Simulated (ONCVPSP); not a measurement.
**Niobium: generating and testing an ONCV potential**

Do these settings give a usable potential? It is generated, then checked for transferability, scattering, ghosts and hardness.

The numbers are computed with ONCVPSP 4.0.1 (LDA (Perdew-Wang 92), scalar-relativistic, spin-unpolarised reference atom).

### Step 1. Settings

Typed settings, in words:

* element: niobium (Nb, Z = 41)
* type: optimised norm-conserving Vanderbilt (ONCV)
* frozen core: [Ar] 3d10
* valence charge: 13
* reference configuration: 4s2 4p6 4d4 5s1
* partial waves: 4s+5s: rc 2.05 bohr, ncon 5, nbas 9, qcut 4.4 1/bohr, 2 projectors; 4p: rc 1.25 bohr, ncon 4, nbas 7, qcut 6.4 1/bohr, 2 projectors, debl 3.3 Ha; 4d: rc 1.80 bohr, ncon 4, nbas 7, qcut 5.7 1/bohr, 2 projectors, debl 2.6 Ha
* local potential: polynomial inside 1.05 bohr (lpopt 5, dvloc0 0 Ha)
* core correction: Teter function, fcfact 4.5, rcfact 1.6

The outer shells as boxes (Hund's rule for the drawing; the calculation is spin-unpolarised):

```
[Ar] core
3d [↑↓][↑↓][↑↓][↑↓][↑↓]
4s [↑↓]
4p [↑↓][↑↓][↑↓]
4d [↑ ][↑ ][↑ ][↑ ][  ]
5s [↑ ]
```

### Step 2. Generating the potential

Nb.dat

```
# ATOM AND REFERENCE CONFIGURATION
# atsym  z   nc   nv     iexc    psfile
  Nb 41.00    6    4  -001012      upf
#
#   n    l    f
    1    0    2.00
    2    0    2.00
    2    1    6.00
    3    0    2.00
    3    1    6.00
    3    2   10.00
    4    0    2.00
    4    1    6.00
    4    2    4.00
    5    0    1.00
#
# PSEUDOPOTENTIAL AND OPTIMIZATION
# lmax
    2
#
#   l,   rc,      ep,       ncon, nbas, qcut
    0    2.05    0.00    5    9    4.40
    1    1.25    0.00    4    7    6.40
    2    1.80    0.00    4    7    5.70
#
# LOCAL POTENTIAL
# lloc, lpopt,  rc(5),   dvloc0
    4    5    1.05    0.00
#
# VANDERBILT-KLEINMAN-BYLANDER PROJECTORs
# l, nproj, debl
    0    2    0.30
    1    2    3.30
    2    2    2.60
#
# MODEL CORE CHARGE
# icmod, fcfact, rcfact
    3    4.50    1.60
#
# LOG DERIVATIVE ANALYSIS
# epsh1, epsh2, depsh
   -4.00    5.00    0.02
#
# OUTPUT GRID
# rlmax, drl
    6.00    0.01
#
# TEST CONFIGURATIONS
# ncnf
    4
# nvcnf
#   n    l    f
    4
    4    0    2.00
    4    1    6.00
    4    2    4.00
    5    0    0.00
#
    4
    4    0    2.00
    4    1    6.00
    4    2    3.00
    5    0    0.00
#
    4
    4    0    2.00
    4    1    6.00
    4    2    2.00
    5    0    0.00
#
    4
    4    0    2.00
    4    1    5.00
    4    2    4.00
    5    0    1.00
#
```

Launch:

```sh
oncvpsp.x < Nb.dat > Nb.out
```

Output in Nb.out (without the consistency checks and plot data):

```text
ONCVPSP  (Optimized Norm-Conservinng Vanderbilt PSeudopotential)
scalar-relativistic version 4.0.1

#   n    l    f        energy (Ha)
    1    0    2.00    -6.9021982E+02
    2    0    2.00    -9.6567986E+01
    2    1    6.00    -8.6294342E+01
    3    0    2.00    -1.6090462E+01
    3    1    6.00    -1.2732559E+01
    3    2   10.00    -7.2245356E+00
    4    0    2.00    -2.1485001E+00
    4    1    6.00    -1.2719484E+00
    4    2    4.00    -1.1787554E-01
    5    0    1.00    -1.5416063E-01

Reference configufation results
  iterations    25
  all-electron total energy (Ha)   -3.81554599D+03

Begin loop to  construct optimized pseudo wave functions
and semi-local pseudopoentials for all angular momenta

Calculating optimized projector #   1

 for l=   0

    Fraction of norm inside rc  0.971524
    Optimizing pswf for qcut=   4.40 a_B^-1,  ecut=   9.67 Ha
    Residual kinetic energy error=  7.69D-04 Ha

    Energy error per electron        Cutoff
         Ha          eV             Ha
         0.01000     0.27211        3.85
         0.00100     0.02721        8.99
         0.00010     0.00272       46.49
         0.00001     0.00027       55.90

Calculating optimized projector #   2

 for l=   0

    Fraction of norm inside rc  0.077341
    Optimizing pswf for qcut=   4.40 a_B^-1,  ecut=   9.67 Ha
    Residual kinetic energy error=  5.39D-04 Ha

    Energy error per electron        Cutoff
         Ha          eV             Ha
         0.01000     0.27211        3.20
         0.00100     0.02721        8.15
         0.00010     0.00272       21.98
         0.00001     0.00027       60.88

   Wellstate for l =  1  n =  6
     eigenvalue =   2.0281
     asymptotic potential =   2.5281
     half-point radius =  3.3164

Calculating optimized projector #   1

 for l=   1

    Fraction of norm inside rc  0.502197
    Optimizing pswf for qcut=   6.39 a_B^-1,  ecut=  20.41 Ha
    Residual kinetic energy error=  4.96D-03 Ha

    Energy error per electron        Cutoff
         Ha          eV             Ha
         0.01000     0.27211       17.01
         0.00100     0.02721       55.73
         0.00010     0.00272       89.36
         0.00001     0.00027      103.49

Calculating optimized projector #   2

 for l=   1

    Fraction of norm inside rc  0.063562
    Optimizing pswf for qcut=   6.39 a_B^-1,  ecut=  20.41 Ha
    Residual kinetic energy error=  2.68D-03 Ha

    Energy error per electron        Cutoff
         Ha          eV             Ha
         0.01000     0.27211        9.72
         0.00100     0.02721       24.77
         0.00010     0.00272       76.16
         0.00001     0.00027      129.61

   Wellstate for l =  2  n =  6
     eigenvalue =   2.4821
     asymptotic potential =   2.9821
     half-point radius =  3.5807

Calculating optimized projector #   1

 for l=   2

    Fraction of norm inside rc  0.432231
    Optimizing pswf for qcut=   5.69 a_B^-1,  ecut=  16.19 Ha
    Residual kinetic energy error=  6.72D-04 Ha

    Energy error per electron        Cutoff
         Ha          eV             Ha
         0.01000     0.27211       11.60
         0.00100     0.02721       15.54
         0.00010     0.00272       40.99
         0.00001     0.00027       52.92

Calculating optimized projector #   2

 for l=   2

    Fraction of norm inside rc  0.117559
    Optimizing pswf for qcut=   5.69 a_B^-1,  ecut=  16.19 Ha
    Residual kinetic energy error=  3.99D-03 Ha

    Energy error per electron        Cutoff
         Ha          eV             Ha
         0.01000     0.27211       14.43
         0.00100     0.02721       19.10
         0.00010     0.00272       40.10
         0.00001     0.00027       63.39

Construct Vanderbilt / Kleinmman-Bylander projectors

B matrix Hermiticity error, ll=   0
   1   2    1.5639E-04

  Orthonormal projector coefficients  1.0938E+01  1.6677E+00

B matrix Hermiticity error, ll=   1
   1   2   -3.7390E-04

  Orthonormal projector coefficients  1.0593E+01  1.9971E+00

B matrix Hermiticity error, ll=   2
   1   2   -1.8407E-04

  Orthonormal projector coefficients  1.4945E+01  2.6744E+00

Model core correction analysis
  based on d2Exc/dn_idn_j

d2excae - all-electron derivatives

   -3.082912D-02   -2.767402D-02   -1.347189D-02   -2.091413D-03
   -2.767418D-02   -2.628705D-02   -1.510443D-02   -2.896934D-03
   -1.347210D-02   -1.510452D-02   -1.678699D-02   -1.227610D-02
   -2.091414D-03   -2.896774D-03   -1.227151D-02   -2.488012D-02

d2excps - pseudofunction derivatives with no core correction

   -4.595144D-02   -3.224244D-02   -1.415802D-02   -3.479908D-03
   -3.224366D-02   -3.109142D-02   -1.681192D-02   -3.189357D-03
   -1.415844D-02   -1.681214D-02   -1.749335D-02   -1.230890D-02
   -3.480531D-03   -3.189219D-03   -1.230431D-02   -2.500081D-02

rms 2nd derivative error    4.364879E-03

rmatch, rhocmatch    0.7995    8.9702

Teter function model core charge with specified parameters

d2excps - pseudofunction derivatives with core correction

   -2.676990D-02   -2.312918D-02   -1.154910D-02   -2.061902D-03
   -2.312910D-02   -2.450202D-02   -1.458636D-02   -2.654059D-03
   -1.154908D-02   -1.458636D-02   -1.664547D-02   -1.217859D-02
   -2.061875D-03   -2.653884D-03   -1.217400D-02   -2.488544D-02

rms 2nd derivative error    2.077676E-03

Pseudoatom total energy  -57.564363

Diagnostic tests using Vanderbilt-Kleinman-Bylander pseudopotentials
  1 or more projectors used as specified by nproj input data

   l    rcore       rmatch      e in        delta e   norm test  slope test

   0   2.0574219   2.1198897  -2.1485001   0.0000011   1.0001258   1.0001137
   0   2.0574219   2.1198897  -0.1541606   0.0000013   1.0000225   1.0000183

   1   1.2522498   1.2902708  -1.2719484  -0.0000157   1.0001110   1.0001540
   1   1.2522498   1.2902708   2.0280516   0.0000037   1.0004507   1.0004507

   2   1.8037144   1.8584791  -0.1178755   0.0000035   1.0000479   1.0000690
   2   1.8037144   1.8584791   2.4821245   0.0000478   1.0002182   1.0002182

 Testing for bound ghosts
   n   l    E NL Schr. Eq   E Basis Diag.   E Cutoff

   1   0       -2.148499       -2.148498     82.99
   2   0       -0.154159       -0.124938     82.99

   2   1       -1.271964       -1.269513    141.22

   3   2       -0.117872       -0.107138     79.10

 Testing for highly-localized positive-energy ghosts
       l    <radius>/rc     E Basis Diag.   E Cutoff

       0        0.388024        2.102861     82.99  WARNING - GHOST(+)

Test configuration 0

   n   l     f        eae           eps        diff
   1   0  2.0000 -690.21981641
   2   0  2.0000  -96.56798643
   2   1  6.0000  -86.29434239
   3   0  2.0000  -16.09046173
   3   1  6.0000  -12.73255884
   3   2 10.0000   -7.22453564
   4   0  2.0000   -2.14850014   -2.14849906    1.08D-06
   4   1  6.0000   -1.27194840   -1.27196412   -1.57D-05
   4   2  4.0000   -0.11787554   -0.11787203    3.50D-06
   5   0  1.0000   -0.15416063   -0.15415933    1.30D-06

    Total energies and differences
      AE_ref= -3.81554599D+03  AE_tst= -3.81554599D+03  dif=  0.00D+00
      PS_ref= -5.75643630D+01  PS_tst= -5.75643630D+01  dif= -1.21D-13
      PSP excitation error=  1.21D-13

Test configuration 1

   n   l     f        eae           eps        diff
   1   0  2.0000 -690.45932392
   2   0  2.0000  -96.80379008
   2   1  6.0000  -86.53041326
   3   0  2.0000  -16.32721619
   3   1  6.0000  -12.96929592
   3   2 10.0000   -7.46097814
   4   0  2.0000   -2.38731636   -2.38896647   -1.65D-03
   4   1  6.0000   -1.51178078   -1.51217372   -3.93D-04
   4   2  4.0000   -0.35084414   -0.35079563    4.85D-05

    Total energies and differences
      AE_ref= -3.81554599D+03  AE_tst= -3.81529210D+03  dif=  2.54D-01
      PS_ref= -5.75643630D+01  PS_tst= -5.73103565D+01  dif=  2.54D-01
      PSP excitation error= -1.20D-04

Test configuration 2

   n   l     f        eae           eps        diff
   1   0  2.0000 -690.87390532
   2   0  2.0000  -97.22282389
   2   1  6.0000  -86.94905826
   3   0  2.0000  -16.74400803
   3   1  6.0000  -13.38607023
   3   2 10.0000   -7.87817692
   4   0  2.0000   -2.79359426   -2.79483929   -1.25D-03
   4   1  6.0000   -1.91164869   -1.91186146   -2.13D-04
   4   2  3.0000   -0.71012497   -0.71008452    4.04D-05

    Total energies and differences
      AE_ref= -3.81554599D+03  AE_tst= -3.81476755D+03  dif=  7.78D-01
      PS_ref= -5.75643630D+01  PS_tst= -5.67858518D+01  dif=  7.79D-01
      PSP excitation error= -6.77D-05

Test configuration 3

psatom: WARNING lschvkbb convergence error n,l,iter=   3   2   5
ea(ii),et,emin,emax -1.411401E-01 -1.552541E-01 -1.552541E-01 -1.552541E-01
run_config: WARNING for fully non-local PS atom, stg. 1
 WARNING no output for configuration 4

Test configuration 4

   n   l     f        eae           eps        diff
   1   0  2.0000 -690.71956624
   2   0  2.0000  -97.04300638
   2   1  6.0000  -86.77221509
   3   0  2.0000  -16.55886743
   3   1  6.0000  -13.20088958
   3   2 10.0000   -7.69163803
   4   0  2.0000   -2.56721342   -2.57297593   -5.76D-03
   4   1  5.0000   -1.67755292   -1.67820035   -6.47D-04
   4   2  4.0000   -0.46385432   -0.46355850    2.96D-04
   5   0  1.0000   -0.40646917   -0.40681636   -3.47D-04

    Total energies and differences
      AE_ref= -3.81554599D+03  AE_tst= -3.81408077D+03  dif=  1.47D+00
      PS_ref= -5.75643630D+01  PS_tst= -5.60981792D+01  dif=  1.47D+00
      PSP excitation error= -9.63D-04
```

It took 4.6 s on 1 thread, shared host.

Partial waves on a coarse radial grid (AE all-electron, PS pseudo):

| r (bohr) | 4d AE | 4d PS |
| --- | --- | --- |
| 0.103 | -0.1131 | 0.0016 |
| 0.205 | -0.2801 | 0.0122 |
| 0.308 | -0.3064 | 0.0387 |
| 0.410 | -0.2136 | 0.0839 |
| 0.513 | -0.0631 | 0.1485 |
| 0.615 | 0.0987 | 0.2282 |
| 0.718 | 0.2508 | 0.3191 |
| 0.820 | 0.3794 | 0.4124 |
| 0.923 | 0.4838 | 0.5017 |
| 1.025 | 0.5625 | 0.5774 |
| 1.128 | 0.6198 | 0.6351 |
| 1.230 | 0.6580 | 0.6721 |
| 1.332 | 0.6810 | 0.6914 |
| 1.435 | 0.6921 | 0.6976 |
| 1.538 | 0.6936 | 0.6955 |
| 1.640 | 0.6880 | 0.6883 |
| 1.743 | 0.6770 | 0.6770 |
| 1.845 | 0.6621 | 0.6621 |
| 1.948 | 0.6444 | 0.6443 |
| 2.050 | 0.6248 | 0.6248 |
| 2.153 | 0.6038 | 0.6038 |
| 2.255 | 0.5824 | 0.5823 |
| 2.358 | 0.5603 | 0.5603 |
| 2.460 | 0.5385 | 0.5385 |
| 2.562 | 0.5169 | 0.5168 |
| 2.665 | 0.4954 | 0.4953 |

Densities times 4π (e/bohr³); a dash where the program caps the true core:

| r (bohr) | pseudo valence | true core | model core |
| --- | --- | --- | --- |
| 0.103 | 5.001 | – | 39.55 |
| 0.308 | 5.726 | – | 33.57 |
| 0.513 | 7.254 | – | 24.08 |
| 0.718 | 8.591 | 19.24 | 14.42 |
| 0.923 | 8.92 | 2.803 | 7.065 |
| 1.128 | 7.222 | 0.4087 | 2.731 |
| 1.332 | 4.755 | 0.06222 | 0.7854 |
| 1.538 | 2.821 | 0.009689 | 0.1426 |
| 1.743 | 1.629 | 0.001577 | 0.01054 |
| 1.948 | 0.9582 | 0.0002648 | 7.6e-05 |
| 2.153 | 0.589 | 4.565e-05 | 0.0008383 |
| 2.358 | 0.3815 | 8.006e-06 | 0.0002296 |
| 2.562 | 0.2603 | 1.467e-06 | 1.665e-07 |

### Step 3. Transferability, from the output's test configurations

1 test gave no usable energy difference (4s2 4p6 4d2 5s0).

Energies count from the reference configuration 4s2 4p6 4d4 5s1; the error is all-electron less pseudo.

| valence configuration | charge | ΔE all-electron (eV) | error AE − PS (meV) |
| --- | --- | --- | --- |
| 4s2 4p6 4d4 5s0 | +1 | 6.909 | -3.3 |
| 4s2 4p6 4d3 5s0 | +2 | 21.183 | -1.8 |
| 4s2 4p5 4d4 5s1 | +1 | 39.871 | -26 |

### Step 4. Logarithmic derivatives

Taken from the files of the generation run. The phase is arctan(r·R′/R) of the radial function R, unwrapped, with energies in Ha. A pole is an energy at which the radial function vanishes at the test radius. The pseudo phase is shifted by a multiple of π to meet the all-electron one at the reference energy. Levels narrower than the energy grid can be missing from the poles. The last column is the largest difference on the grid between −0.5 and +0.5 Ha.

| channel | radius (bohr) | reference (Ha) | poles AE | poles PS | window around the reference with phases within 0.05 rad (Ha) | largest difference near zero (rad) |
| --- | --- | --- | --- | --- | --- | --- |
| s | 2.08 | -0.15 | -1.97, 3.63 | -1.97, 2.06, 3.96 | below 1.8 | 0.002 |
| p | 1.27 | -1.27 | 2.67 | 2.67 | the whole range | 0.000 |
| d | 1.83 | -0.12 | 1.20 | 1.20 | the whole range | 0.000 |

Phases (rad) along the scan:

```
E (Ha)    s AE    s PS    d AE    d PS
 -3.98   1.312   1.312   1.314   1.314
 -3.50   1.268   1.268   1.289   1.289
 -3.02   1.179   1.179   1.256   1.256
 -2.54   0.756   0.756   1.209   1.209
 -2.06  -1.490  -1.490   1.137   1.137
 -1.58  -1.750  -1.750   1.010   1.010
 -1.10  -1.876  -1.876   0.732   0.732
 -0.62  -2.030  -2.030  -0.008  -0.008
 -0.14  -2.330  -2.330  -0.932  -0.932
  0.34  -3.087  -3.090  -1.314  -1.314
  0.82  -3.969  -3.978  -1.485  -1.485
  1.30  -4.333  -4.348  -1.591  -1.591
  1.78  -4.491  -4.529  -1.678  -1.678
  2.26  -4.579  -7.561  -1.771  -1.771
  2.74  -4.637  -7.742  -1.903  -1.903
  3.22  -4.681  -7.797  -2.157  -2.157
  3.70  -4.718  -7.836  -2.837  -2.836
  4.18  -4.752  -7.869  -3.841  -3.840
  4.66  -4.789  -7.901  -4.262  -4.261
```

### Step 5. Convergence and ghost test

From the same output: the cutoffs (Ha) at which the residual kinetic energy of the hardest occupied pseudo-wave falls to 1 and 0.1 mHa per electron are 56 Ha and 89 Ha.

The program's own ghost test: no bound ghost flagged; GHOST(+) flagged for s at 57.2 eV.

Cutoff (Ha) at which the first wave of each channel reaches a given error (Ha per electron):

```csv
error,s,p,d
1.0e-02,3.9,17.0,11.6
3.2e-03,5.0,23.2,13.6
1.0e-03,9.0,55.7,15.5
3.2e-04,25.7,80.3,20.2
1.0e-04,46.5,89.4,41.0
3.2e-05,52.1,96.3,48.6
1.0e-05,55.9,103.5,52.9
```

### Step 6. Outcome

| quantity | value |
| --- | --- |
| cutoffs for 1 and 0.1 mHa per electron, occupied waves | 56 Ha and 89 Ha |
| bound ghosts | none found |
| GHOST(+) flags | s at 57 eV |
| largest test error (AE − PS) | -26 meV, for 4s2 4p5 4d4 5s1 (1 test unsolved) |
| largest phase difference near zero energy, channels read | 0.002 rad |
| rms error of d²Exc/dn², without and with the model core | 4.36 and 2.08 mHa |

In words: The worst unpolarised test, 4s2 4p5 4d4 5s1, is off by 26 meV on 39.9 eV; by total energies transferability rates as fair where solved. Of the tests 1 gave no usable energy difference, which is a warning in itself. By its cutoff, 56 Ha for the looser tolerance, it is hard. At the looser tolerance the 4p wave is the slowest; 4d needs 16 Ha. The program's ghost test flags no bound state. Near zero energy the phases of the channels with partial waves agree within 0.002 rad. The program also flags highly localised states, GHOST(+) (s). All of this concerns the isolated atom, not yet a solid.
